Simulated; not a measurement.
# NaCu2: one candidate structure, part 3 of 3

Where does NaCu2 go from the start given, AlB2 type (P6/mmm, No. 191)?

DFT r2SCAN, scalar-relativistic, plane waves, PAW. The steps go on from the part before.

## (4) The relaxation

File input.yaml:

```yaml
crystal:
  lattice:
    - [4.0777489438, 0.0, 0.0]
    - [-2.0388744719, 3.5314341756, 0.0]
    - [0.0, 0.0, 3.7431845432]
  atoms:
    - { symbol: Na, position: [0.0, 0.0, 0.0] }
    - { symbol: Cu, position: [0.3333333333, 0.6666666667, 0.5] }
    - { symbol: Cu, position: [0.6666666667, 0.3333333333, 0.5] }
basis:
  ecutwfc: 500
kpoints:
  mp_grid: { grid: [12, 12, 12] }
hamiltonian:
  xc: r2scan
scf:
  occupations: { method: gaussian, width: 0.1 }
output:
  forces: true
  stress: true
  eigenvalues: true
  write_density: true
  write_potential: true
  elf: true
  volumetric_format: npy
relax:
  adjacent_minimum: "off"
  f_tol: 0.01
  max_steps: 80
  cell: { stress_tol: 0.05 }
```

Launch:

```sh
$ dft run input.yaml --threads 1 --pin off --max-ram 2560MiB --backend cpu --events-out ev --progress --plain --runs-dir out
```

The program printed:

```text
Warning: RAYON_NUM_THREADS=1 ignored (pool sized by the plan → 1); use --threads N
[... 10 set-up lines as earlier in the session ...]
Crystal: 3 atoms, lattice volume = 53.903 Å³
Basis set: ecut = 500 eV, 1387 PW (Γ), exchange–correlation on 120×120×120 points (64 copies of the dense FFT grid, shifted against one another)
Bands: 29, of which v1, the nominal top of the filled ones, is band 24 counted from 1 (23 counted from 0)
[... 1 set-up line as earlier in the session ...]
Space group: P6/mmm (ITA 191), of the structure as read, at distance tolerance 3.8e-5 Å
k-points: 133 of 1728
[... 10 set-up lines as earlier in the session ...]
SCF iter   1: F=—  HF=-14749.910556 eV  |F-HF|=—  |Δ(HF+E_count)|=         —  Δρ=3.16e-2  dr2=3.42e-1  dr2_τ=4.21e-3  ethr=1.77e-3  ⟨swp⟩=5.8  Hψ=14334  notcnv=0
preconditioner: auto → Kerker (q_TF=auto, 2.667 Å⁻¹)  [metal: Δε(μ)=0.044 eV  Ē_g=13.153 eV  σ=0.100 eV  W_gap=0.24  n_scr=20 (ndim 8)  ℏωp=27.2 eV  f_vac=0.012  D(μ)=0.72/eV (n_scr^D=0)]
SCF iter   2: F=—  HF=-14749.901338 eV  |F-HF|=—  |Δ(HF+E_count)|=   9.22e-3  Δρ=1.76e-2  dr2=7.26e-2  dr2_τ=2.88e-3  ethr=7.27e-4  ⟨swp⟩=2.0  Hψ=6949  notcnv=0  defer=156
SCF iter   3: F=—  HF=-14749.870714 eV  |F-HF|=—  |Δ(HF+E_count)|=   3.06e-2  Δρ=7.16e-3  dr2=2.79e-2  dr2_τ=2.45e-4  ethr=1.54e-4  ⟨swp⟩=2.0  Hψ=7012  notcnv=0  defer=156
SCF iter   4: F=—  HF=-14749.864801 eV  |F-HF|=—  |Δ(HF+E_count)|=   5.91e-3  Δρ=1.38e-3  dr2=2.00e-3  dr2_τ=3.07e-5  ethr=5.94e-5  ⟨swp⟩=1.1  Hψ=4846  notcnv=0  defer=154
SCF iter   5: F=—  HF=-14749.865355 eV  |F-HF|=—  |Δ(HF+E_count)|=   5.54e-4  Δρ=9.14e-4  dr2=6.05e-4  dr2_τ=1.04e-5  ethr=4.26e-6  ⟨swp⟩=2.0  Hψ=5139  notcnv=0  defer=154
SCF iter   6: F=—  HF=-14749.865473 eV  |F-HF|=—  |Δ(HF+E_count)|=   1.18e-4  Δρ=6.18e-4  dr2=2.70e-4  dr2_τ=7.75e-7  ethr=1.29e-6  ⟨swp⟩=2.0  Hψ=5234  notcnv=0  defer=154
SCF iter   7: F=—  HF=-14749.865441 eV  |F-HF|=—  |Δ(HF+E_count)|=   3.15e-5  Δρ=7.00e-5  dr2=3.54e-6  dr2_τ=5.72e-8  ethr=5.74e-7  ⟨swp⟩=2.0  Hψ=4901  notcnv=0  defer=154
SCF iter   8: F=—  HF=-14749.865443 eV  |F-HF|=—  |Δ(HF+E_count)|=   1.91e-6  Δρ=3.28e-5  dr2=6.10e-7  dr2_τ=4.66e-9  ethr=7.53e-9  ⟨swp⟩=2.0  Hψ=5579  notcnv=0  defer=154
SCF iter   9: F=-14749.865443 eV  HF=-14749.865443 eV  |F-HF|=2.57e-8  |Δ(HF+E_count)|=   1.78e-7  Δρ=9.92e-6  dr2=7.61e-8  dr2_τ=1.10e-9  ethr=2.13e-10  ⟨swp⟩=9.9  Hψ=25476  notcnv=0
the search or the solves at the SCF's close seem to have found levels that the self-consistency loop had missed (the run counts 1). By its estimate they hold under 1e-12 electrons; where the run keeps them, the occupations were computed again with them
SCF 1 converged in 9 iterations: F = -14749.865443 eV  dr2 = 7.61e-8
relax step   1: F+E_penalty+E_count = -14749.86544347 eV  Δ(F+E_penalty+E_count) = +0.000e0 eV  max|allowed force component| = 6.168e-17 eV/Å  Δτ_max = 0.0000 Å  P = +0.166 GPa  Ω = 53.903 Å³  (9 SCF iters, dr2 threshold 1.00e-7 eV, accepted)
Crystal: 3 atoms, lattice volume = 54.121 Å³
[... 2 set-up lines as earlier in the session ...]
iter 1 solved again at ethr=1.41e-6 eV; its pass at ethr=3.10e-3 eV (dr2=6.65e-4 eV) is discarded
SCF iter   1: F=—  HF=-14749.864534 eV  |F-HF|=—  |Δ(HF+E_count)|=         —  Δρ=1.22e-3  dr2=6.01e-4  dr2_τ=6.31e-4  ethr=1.41e-6  ⟨swp⟩=2.3  Hψ=16948  notcnv=0
preconditioner: auto → Kerker (q_TF=auto, 2.665 Å⁻¹)  [metal: Δε(μ)=0.062 eV  Ē_g=12.881 eV  σ=0.100 eV  W_gap=0.33  n_scr=20 (ndim 8)  ℏωp=27.2 eV  f_vac=0.027  D(μ)=0.66/eV (n_scr^D=0)]
SCF iter   2: F=—  HF=-14749.865835 eV  |F-HF|=—  |Δ(HF+E_count)|=   1.30e-3  Δρ=1.18e-3  dr2=3.43e-4  dr2_τ=4.13e-6  ethr=1.28e-6  ⟨swp⟩=2.0  Hψ=6561  notcnv=0
SCF iter   3: F=—  HF=-14749.865736 eV  |F-HF|=—  |Δ(HF+E_count)|=   9.91e-5  Δρ=2.28e-4  dr2=1.40e-5  dr2_τ=2.74e-7  ethr=7.31e-7  ⟨swp⟩=2.0  Hψ=5254  notcnv=0
SCF iter   4: F=—  HF=-14749.865736 eV  |F-HF|=—  |Δ(HF+E_count)|=   2.89e-8  Δρ=7.71e-5  dr2=5.22e-6  dr2_τ=5.06e-8  ethr=2.98e-8  ⟨swp⟩=2.0  Hψ=5375  notcnv=0
SCF iter   5: F=—  HF=-14749.865737 eV  |F-HF|=—  |Δ(HF+E_count)|=   1.15e-6  Δρ=8.96e-5  dr2=2.32e-6  dr2_τ=1.81e-8  ethr=1.11e-8  ⟨swp⟩=2.0  Hψ=5362  notcnv=0
SCF iter   6: F=—  HF=-14749.865737 eV  |F-HF|=—  |Δ(HF+E_count)|=   8.34e-8  Δρ=3.02e-5  dr2=3.21e-7  dr2_τ=3.05e-9  ethr=4.93e-9  ⟨swp⟩=2.2  Hψ=5795  notcnv=0
SCF iter   7: F=-14749.865737 eV  HF=-14749.865737 eV  |F-HF|=1.88e-8  |Δ(HF+E_count)|=   5.33e-9  Δρ=8.83e-6  dr2=4.04e-8  dr2_τ=6.32e-10  ethr=5.34e-10  ⟨swp⟩=8.0  Hψ=23053  notcnv=0
SCF 2 converged in 7 iterations: F = -14749.865737 eV  dr2 = 4.04e-8
relax step   2: F+E_penalty+E_count = -14749.86573730 eV  Δ(F+E_penalty+E_count) = -2.938e-4 eV  max|allowed force component| = 7.401e-17 eV/Å  Δτ_max = 0.0000 Å  P = +0.060 GPa  Ω = 54.121 Å³  energy of the carried Pulay correction = -7.896e-5 eV  (7 SCF iters, dr2 threshold 2.51e-7 eV, accepted)
Crystal: 3 atoms, lattice volume = 54.764 Å³
iter 1 solved again at ethr=1.10e-5 eV; its pass at ethr=3.10e-3 eV (dr2=5.17e-3 eV) is discarded
SCF iter   1: F=—  HF=-14749.853340 eV  |F-HF|=—  |Δ(HF+E_count)|=         —  Δρ=3.52e-3  dr2=5.25e-3  dr2_τ=6.83e-3  ethr=1.10e-5  ⟨swp⟩=1.2  Hψ=17697  notcnv=0
preconditioner: auto → Kerker (q_TF=auto, 2.660 Å⁻¹)  [metal: Δε(μ)=0.058 eV  Ē_g=12.847 eV  σ=0.100 eV  W_gap=0.32  n_scr=20 (ndim 8)  ℏωp=27.0 eV  f_vac=0.037  D(μ)=0.66/eV (n_scr^D=0)]
SCF iter   2: F=—  HF=-14749.866912 eV  |F-HF|=—  |Δ(HF+E_count)|=   1.36e-2  Δρ=3.54e-3  dr2=3.13e-3  dr2_τ=3.54e-5  ethr=1.10e-5  ⟨swp⟩=2.0  Hψ=7162  notcnv=0
SCF iter   3: F=—  HF=-14749.866103 eV  |F-HF|=—  |Δ(HF+E_count)|=   8.10e-4  Δρ=7.88e-4  dr2=1.58e-4  dr2_τ=3.39e-6  ethr=6.67e-6  ⟨swp⟩=2.0  Hψ=5243  notcnv=0
SCF iter   4: F=—  HF=-14749.866107 eV  |F-HF|=—  |Δ(HF+E_count)|=   4.26e-6  Δρ=2.47e-4  dr2=5.24e-5  dr2_τ=5.05e-7  ethr=3.36e-7  ⟨swp⟩=2.0  Hψ=5370  notcnv=0
SCF iter   5: F=—  HF=-14749.866100 eV  |F-HF|=—  |Δ(HF+E_count)|=   6.75e-6  Δρ=2.44e-4  dr2=1.87e-5  dr2_τ=1.80e-7  ethr=1.11e-7  ⟨swp⟩=2.0  Hψ=5287  notcnv=0
SCF iter   6: F=—  HF=-14749.866099 eV  |F-HF|=—  |Δ(HF+E_count)|=   7.11e-7  Δρ=5.34e-5  dr2=1.46e-6  dr2_τ=2.03e-8  ethr=3.99e-8  ⟨swp⟩=2.6  Hψ=5661  notcnv=0
SCF iter   7: F=—  HF=-14749.866100 eV  |F-HF|=—  |Δ(HF+E_count)|=   2.29e-7  Δρ=4.59e-5  dr2=7.60e-7  dr2_τ=6.35e-9  ethr=3.11e-9  ⟨swp⟩=2.0  Hψ=6197  notcnv=0
SCF iter   8: F=—  HF=-14749.866100 eV  |F-HF|=—  |Δ(HF+E_count)|=   6.63e-8  Δρ=2.28e-5  dr2=1.68e-7  dr2_τ=1.11e-9  ethr=1.62e-9  ⟨swp⟩=1.8  Hψ=3992  notcnv=0
SCF iter   9: F=-14749.866100 eV  HF=-14749.866100 eV  |F-HF|=8.63e-9  |Δ(HF+E_count)|=   1.31e-8  Δρ=6.84e-6  dr2=1.74e-8  dr2_τ=1.93e-10  ethr=2.89e-10  ⟨swp⟩=7.0  Hψ=21348  notcnv=0
SCF 3 converged in 9 iterations: F = -14749.866100 eV  dr2 = 1.74e-8
relax step   3: F+E_penalty+E_count = -14749.86609961 eV  Δ(F+E_penalty+E_count) = -3.623e-4 eV  max|allowed force component| = 7.401e-17 eV/Å  Δτ_max = 0.0000 Å  P = -0.172 GPa  Ω = 54.764 Å³  energy of the carried Pulay correction = -3.084e-4 eV  (9 SCF iters, dr2 threshold 1.36e-7 eV, accepted)
[... 10 lines left out ...]
relax step   4: F+E_penalty+E_count = -14749.86632507 eV  Δ(F+E_penalty+E_count) = -2.255e-4 eV  max|allowed force component| = 1.203e-16 eV/Å  Δτ_max = 0.0000 Å  P = +0.075 GPa  Ω = 54.658 Å³  energy of the carried Pulay correction = -2.678e-4 eV  (6 SCF iters, dr2 threshold 1.52e-7 eV, accepted)
[... 11 lines left out ...]
relax step   5: F+E_penalty+E_count = -14749.86630971 eV  Δ(F+E_penalty+E_count) = +1.535e-5 eV  max|allowed force component| = 7.401e-17 eV/Å  Δτ_max = 0.0000 Å  P = +0.002 GPa  Ω = 54.766 Å³  energy of the carried Pulay correction = -3.067e-4 eV  (7 SCF iters, dr2 threshold 1.81e-8 eV, accepted)
[... 1 set-up line as earlier in the session ...]
iter 1 solved again at ethr=1.24e-8 eV; its pass at ethr=3.10e-3 eV (dr2=5.84e-6 eV) is discarded
SCF iter   1: F=—  HF=-14749.866387 eV  |F-HF|=—  |Δ(HF+E_count)|=         —  Δρ=1.77e-4  dr2=6.17e-7  dr2_τ=8.40e-7  ethr=1.24e-8  ⟨swp⟩=3.7  Hψ=24917  notcnv=0
preconditioner: auto → Kerker (q_TF=auto, 2.660 Å⁻¹)  [metal: Δε(μ)=0.038 eV  Ē_g=12.839 eV  σ=0.100 eV  W_gap=0.20  n_scr=20 (ndim 8)  ℏωp=27.0 eV  f_vac=0.044  D(μ)=0.70/eV (n_scr^D=0)]
SCF iter   2: F=—  HF=-14749.866615 eV  |F-HF|=—  |Δ(HF+E_count)|=   2.27e-4  Δρ=1.02e-4  dr2=9.41e-7  dr2_τ=1.93e-6  ethr=1.31e-9  ⟨swp⟩=2.0  Hψ=5945  notcnv=0
SCF iter   3: F=—  HF=-14749.866681 eV  |F-HF|=—  |Δ(HF+E_count)|=   6.57e-5  Δρ=3.83e-5  dr2=1.89e-7  dr2_τ=1.75e-7  ethr=1.31e-9  ⟨swp⟩=2.0  Hψ=5809  notcnv=0
SCF iter   4: F=—  HF=-14749.866687 eV  |F-HF|=—  |Δ(HF+E_count)|=   6.38e-6  Δρ=4.26e-6  dr2=5.07e-9  dr2_τ=1.82e-9  ethr=4.02e-10  ⟨swp⟩=2.0  Hψ=6634  notcnv=0
SCF iter   5: F=—  HF=-14749.866687 eV  |F-HF|=—  |Δ(HF+E_count)|=   1.11e-8  Δρ=3.75e-6  dr2=3.04e-9  dr2_τ=1.12e-9  ethr=1.08e-11  ⟨swp⟩=2.0  Hψ=7004  notcnv=0
SCF iter   6: F=—  HF=-14749.866687 eV  |F-HF|=—  |Δ(HF+E_count)|=   4.41e-8  Δρ=7.78e-7  dr2=3.30e-10  dr2_τ=3.93e-11  ethr=6.46e-12  ⟨swp⟩=2.0  Hψ=5806  notcnv=0
SCF iter   7: F=—  HF=-14749.866687 eV  |F-HF|=—  |Δ(HF+E_count)|=   1.80e-9  Δρ=6.06e-7  dr2=1.98e-10  dr2_τ=2.31e-12  ethr=1.00e-12  ⟨swp⟩=2.0  Hψ=5858  notcnv=0
SCF iter   8: F=-14749.866687 eV  HF=-14749.866687 eV  |F-HF|=1.82e-11  |Δ(HF+E_count)|=  4.00e-11  Δρ=1.24e-7  dr2=7.66e-12  dr2_τ=7.18e-13  ethr=1.00e-12  ⟨swp⟩=4.1  Hψ=17097  notcnv=0
SCF 6 converged in 8 iterations: F = -14749.866687 eV  dr2 = 7.66e-12
relax step   6: F+E_penalty+E_count = -14749.86668698 eV  Δ(F+E_penalty+E_count) = -3.773e-4 eV  max|allowed force component| = 5.243e-17 eV/Å  Δτ_max = 0.0000 Å  P = +0.010 GPa  Ω = 54.766 Å³  stress off target by 2.55e-2 GPa  SCF on the basis re-selected at this cell (its energy is not comparable with the rows above)  (8 SCF iters)
basis re-selected at this cell: Δ(F+E_penalty+E_count) = -3.773e-4 eV, ΔP = +0.008 GPa vs the last step (what re-selecting the basis moved, of the pressure what is left beyond the Pulay correction that the steps carried, after the strain that the cell walked since its last selection, with what the two solves' SCF thresholds leave and, on support functions, any second-order correction that the steps lacked; it is no measure of the basis error at this ecutwfc). This SCF's stress stands 2.55e-2 GPa from its target on what of the cell is left free (relax.cell.stress_tol is 5.00e-2 GPa) and its largest allowed force component is 5.24e-17 eV/Å (relax.f_tol is 1.00e-2 eV/Å): within both
SCF converged after 8 iterations
Free energy (F): -14749.866687 eV
Harris-Foulkes:  -14749.866687 eV  (|F-HF|=1.82e-11)
Internal energy: -14749.863181 eV  (E = F + TS)
E sigma→0 (E₀):  -14749.864934 eV
Entropy (-TS):   -0.003506 eV (-1.169 meV/atom)
Fermi energy:    7.883164 eV
--- Per-component energies (eV) ---
  E_band       = -1271.950469
  E_kinetic    = 721.492360
  E_local      = -11944.822018  (includes V_loc(G=0)·N_el)
  E_nonlocal   = 911.992436
  E_hartree    = 5181.504118
  E_xc         = -201.288819
  E_vxc        = -300.802212  (∫ρ·V_xc dr)
  E_paw        = -3629.754684  (= ΣΔE_a)
  E_vpaw       = -1045.982092  (= ΣTr[D̂ρ^β])
  E_aug_tail   = 0.000290  (compensation charges beyond the density's cutoff)
  E_vtau       = 23.162385  (kinetic-family band-sum trace: ∫τ·v_τ [+ j·A + Jᵃ·Aᵃ] dr)
  E_ewald      = -5788.358381
  E_core_change = -0.628483  (= ΣΔE_core)
  E_smearing   = -0.003506  (= −TS)
  E_closure    = 0.000000  (closes the sum)
  Σ components = -14749.866687   (vs F -14749.866687, Δ=0.00e0)
--- Forces (eV/Å), atoms counted from 1 ---
  atom   1  Na     0.00000000    -0.00000000     0.00000000
  atom   2  Cu     0.00000000    -0.00000000     0.00000000
  atom   3  Cu    -0.00000000     0.00000000     0.00000000
  max |Σ_I F_I| component: 9.25e-18 eV/Å
--- Stress (GPa, compression-positive) ---
        0.002487      -0.000000       0.000000
        0.000000       0.002487       0.000000
        0.000000       0.000000       0.025497
  P = ⅓ Tr σ = 0.0102 GPa (0.102 kbar)
--- Band table (eV; the first three rows and the last of 133) ---
  k-point 0: bands = ["-108.1684", "-108.1451", "-64.0835", "-64.0835", "-63.9798", "-63.9798", "-63.9183", "-63.8967", "-46.2276", "-16.6579", "-16.6579", "-16.6358", "1.3940", "4.7160", "4.9999", "4.9999", "5.0936", "5.0936", "5.1621", "5.1621", "5.8601", "5.9660", "5.9660", "11.7389", "13.2529", "13.2529", "15.0985", "16.0171", "16.1018"]
  k-point 1: bands = ["-108.1684", "-108.1451", "-64.0835", "-64.0835", "-63.9798", "-63.9798", "-63.9183", "-63.8968", "-46.2275", "-16.6578", "-16.6578", "-16.6371", "1.4542", "4.7299", "4.9992", "4.9992", "5.0870", "5.0870", "5.1633", "5.1633", "5.8742", "5.9634", "5.9634", "11.1085", "13.3244", "13.3244", "15.7760", "16.0577", "16.1509"]
  k-point 2: bands = ["-108.1684", "-108.1451", "-64.0835", "-64.0835", "-63.9798", "-63.9798", "-63.9184", "-63.8968", "-46.2275", "-16.6575", "-16.6575", "-16.6406", "1.6281", "4.7748", "4.9962", "4.9962", "5.0702", "5.0702", "5.1665", "5.1665", "5.9131", "5.9562", "5.9562", "9.9144", "13.5315", "13.5315", "16.1808", "16.2953", "16.2953"]
  k-point 132: bands = ["-108.1568", "-108.1568", "-64.0943", "-64.0318", "-64.0318", "-63.9692", "-63.9077", "-63.9077", "-46.2267", "-16.6651", "-16.6651", "-16.6512", "4.1336", "4.5596", "4.5596", "4.5646", "5.1724", "5.1724", "5.8827", "5.8827", "6.1573", "6.6023", "7.4553", "7.4553", "8.3957", "10.1324", "10.1324", "13.9302", "21.2656"]
--- Relaxed structure (5 steps of the walk, 5 accepted, 1 SCFs on fresh bases) ---
  F+E_penalty+E_count = -14749.86668698 eV   max|allowed force component| = 5.243e-17 eV/Å   (the final SCF, on the basis selected at the relaxed cell)
  cell:  # Å, volume = 54.7665 Å³
    - [4.062941169620516, -1.2993815845075241e-35, 0.0]
    - [-2.031470584810258, 3.5186102669730266, 0.0]
    - [0.0, 0.0, 3.8309217385224565]
  atoms:
    - { symbol: Na, position: [5.57409958422604e-35, 6.362622540102941e-34, 0.0] }
    - { symbol: Cu, position: [0.33333333333333326, 0.6666666666666665, 0.49999999999999994] }
    - { symbol: Cu, position: [0.6666666666666666, 0.33333333333333326, 0.49999999999999994] }
```

It took 3 min on 1 thread of Arm Neoverse V1, shared host; peak memory 0.6 GiB.

The steps of the relaxation:

```csv
step,E - E(step 1) (eV/cell),largest force component (eV/Å),pressure (GPa),volume (Å³)
1,0.0000,0.0000,0.17,53.90
2,-0.0003,0.0000,0.06,54.12
3,-0.0007,0.0000,-0.17,54.76
4,-0.0009,0.0000,0.07,54.66
5,-0.0009,0.0000,0.00,54.77
6,-0.0012,0.0000,0.01,54.77
```

Step 1 is the start. Step 6 repeats the geometry before it on a plane-wave basis chosen anew for that cell, so its energy need not be comparable with the rows above.

|  | before | after | change |
| --- | --- | --- | --- |
| a (Å) | 4.078 | 4.063 | -0.4 % |
| b (Å) | 4.078 | 4.063 | -0.4 % |
| c (Å) | 3.743 | 3.831 | +2.3 % |
| volume (Å³/atom) | 17.97 | 18.26 | +1.6 % |
| shortest distance (Å) | 2.354 | 2.346 | -0.4 % |
| space group (0.01 Å) | P6/mmm | P6/mmm | same |

Forces and stress were held to the start's 24 operations: a distortion of lower symmetry was not tested.

Density in a lattice plane of the grid's cell (edges 4.06 and 4.06 Å, at 0.500 of the third edge), which holds Cu.

Values in e/Å³, 12 rows by 12 columns:
```
 0.06  0.07  0.11  0.20  0.40  0.70  0.67  0.38  0.20  0.11  0.07  0.06
 0.08  0.11  0.21  0.73  2.92  4.95  2.48  0.59  0.20  0.11  0.08  0.07
 0.12  0.20  0.73  5.72 25.46 22.17  4.92  0.61  0.20  0.14  0.11  0.11
 0.22  0.40  2.92 25.46 70.31 25.46  2.92  0.39  0.23  0.20  0.20  0.20
 0.33  0.70  4.95 22.17 25.46  5.76  0.81  0.33  0.39  0.61  0.59  0.38
 0.38  0.67  2.48  4.92  2.92  0.81  0.42  0.81  2.92  4.92  2.48  0.67
 0.33  0.38  0.59  0.61  0.39  0.33  0.81  5.76 25.46 22.17  4.95  0.70
 0.22  0.20  0.20  0.20  0.23  0.39  2.92 25.46 70.31 25.46  2.92  0.40
 0.12  0.11  0.11  0.14  0.20  0.61  4.92 22.17 25.46  5.72  0.73  0.20
 0.08  0.07  0.08  0.11  0.20  0.59  2.48  4.95  2.92  0.73  0.21  0.11
 0.06  0.06  0.07  0.11  0.20  0.38  0.67  0.70  0.40  0.20  0.11  0.07
 0.04  0.06  0.08  0.12  0.22  0.33  0.38  0.33  0.22  0.12  0.08  0.06
```
Columns run along the first of these edges and rows up along the second, over one cell in 12 and 12 even steps from the bottom left corner. Atoms in the plane (fractional): Cu at (0.33, 0.67), Cu at (0.67, 0.33).

ELF in the same plane.

Values, 12 rows by 12 columns:
```
0.18 0.24 0.28 0.24 0.20 0.20 0.20 0.19 0.24 0.29 0.25 0.18
0.28 0.28 0.20 0.17 0.23 0.28 0.22 0.17 0.19 0.28 0.28 0.25
0.32 0.24 0.17 0.29 0.62 0.60 0.28 0.17 0.24 0.31 0.28 0.29
0.31 0.20 0.23 0.62 0.93 0.62 0.23 0.20 0.31 0.24 0.19 0.24
0.26 0.20 0.28 0.60 0.62 0.29 0.20 0.24 0.20 0.17 0.17 0.19
0.24 0.20 0.22 0.28 0.23 0.20 0.22 0.20 0.23 0.28 0.22 0.20
0.26 0.19 0.17 0.17 0.20 0.24 0.20 0.29 0.62 0.60 0.28 0.20
0.31 0.24 0.19 0.24 0.31 0.20 0.23 0.62 0.93 0.62 0.23 0.20
0.32 0.29 0.28 0.31 0.24 0.17 0.28 0.60 0.62 0.29 0.17 0.24
0.28 0.25 0.28 0.28 0.19 0.17 0.22 0.28 0.23 0.17 0.20 0.28
0.18 0.18 0.25 0.29 0.24 0.19 0.20 0.20 0.20 0.24 0.28 0.24
0.13 0.18 0.28 0.32 0.31 0.26 0.24 0.26 0.31 0.32 0.28 0.18
```
Columns run along the first of these edges and rows up along the second, over one cell in 12 and 12 even steps from the bottom left corner. Atoms in the plane (fractional): Cu at (0.33, 0.67), Cu at (0.67, 0.33).

Both are smooth fields of the valence electrons: close to the nuclei they are not physical.

## (5) Changing settings: ecutrho_ratio 8, mp_grid.shift [0.5, 0.5, 0.5]

File input.yaml:

```yaml
crystal:
  lattice:
    - [4.0629411696, 0.0, 0.0]
    - [-2.0314705848, 3.518610267, 0.0]
    - [0.0, 0.0, 3.8309217385]
  atoms:
    - { symbol: Na, position: [0.0, 0.0, 0.0] }
    - { symbol: Cu, position: [0.3333333333, 0.6666666667, 0.5] }
    - { symbol: Cu, position: [0.6666666667, 0.3333333333, 0.5] }
basis:
  ecutwfc: 500
  ecutrho_ratio: 8
kpoints:
  mp_grid: { grid: [12, 12, 12], shift: [0.5, 0.5, 0.5] }
hamiltonian:
  xc: r2scan
scf:
  occupations: { method: gaussian, width: 0.1 }
output:
  forces: true
  eigenvalues: true
  stress: true
```

Launch:

```sh
$ dft run input.yaml --threads 1 --pin off --max-ram 2560MiB --backend cpu --events-out ev --progress --plain --runs-dir out
```

The program printed, shortened:

```text
Warning: crystal.symmetry: narrowed to the stabiliser of the k-point mesh — unitary ops 24 → 8; excluded 16 operations that carry a point of the 12×12×12 mesh (shift [0.5, 0.5, 0.5]) off the mesh (the run samples exactly the mesh kpoints.mp_grid names, as under crystal.symmetry.detect: [...]
Warning: RAYON_NUM_THREADS=1 ignored (pool sized by the plan → 1); use --threads N
[...]
[... 3 set-up lines as earlier in the session ...]
[...]
SCF converged after 8 iterations
Free energy (F): -14749.867807 eV
[...]
E sigma→0 (E₀):  -14749.865576 eV
Entropy (-TS):   -0.004462 eV (-1.487 meV/atom)
Fermi energy:    7.860785 eV
[...]
--- Forces (eV/Å), atoms counted from 1 ---
  atom   1  Na     0.00000000     0.00000000     0.00000000
  atom   2  Cu     0.00308559    -0.00178147     0.00000000
  atom   3  Cu    -0.00308559     0.00178147     0.00000000
[...]
--- Stress (GPa, compression-positive) ---
        0.031837      -0.046267       0.000000
       -0.046267      -0.021587       0.000000
        0.000000       0.000000      -0.039057
  P = ⅓ Tr σ = -0.0096 GPa (-0.096 kbar)
--- Band table (eV; the first three rows and the last of 252) ---
[...]
```

Wall time 60 s (1 thread of Arm Neoverse V1, shared host); peak memory 0.98 GiB.

```tsv
run	ending	energy change	pressure (GPa)	gap (eV)	force (eV/Å)	cycles	time
step 4	converged	0	0.0	0.00	0.00	-	3 min
variant	converged	-0.4 meV/atom	0.0	0.00	0.00	8	60 s
```

Changing the numerical grids and k-point mesh hardly moves the energy: -0.4 meV/atom.

## (6) Results

This closing draws on all 3 parts. Changes of volume or cell count from the first structure of part 1.

Formation energies count from the elements, computed with the same settings in runs not shown here.

| quantity | value |
| --- | --- |
| cell | a = 4.063 Å, b = 4.063 Å, c = 3.831 Å, α = 90.00°, β = 90.00°, γ = 120.00° |
| space group | P6/mmm (No. 191) |
| volume | 18.26 Å³/atom |
| gap on the mesh | none (metal) |
| formation energy from the elements | +0.408 eV/atom |

**Reading.** The space group stayed P6/mmm, and from the first guess the volume went from 14.46 to 18.26 Å³/atom. The formation energy of +0.41 eV/atom is positive, so the elements lie lower than this structure; another structure of the compound can lie lower.
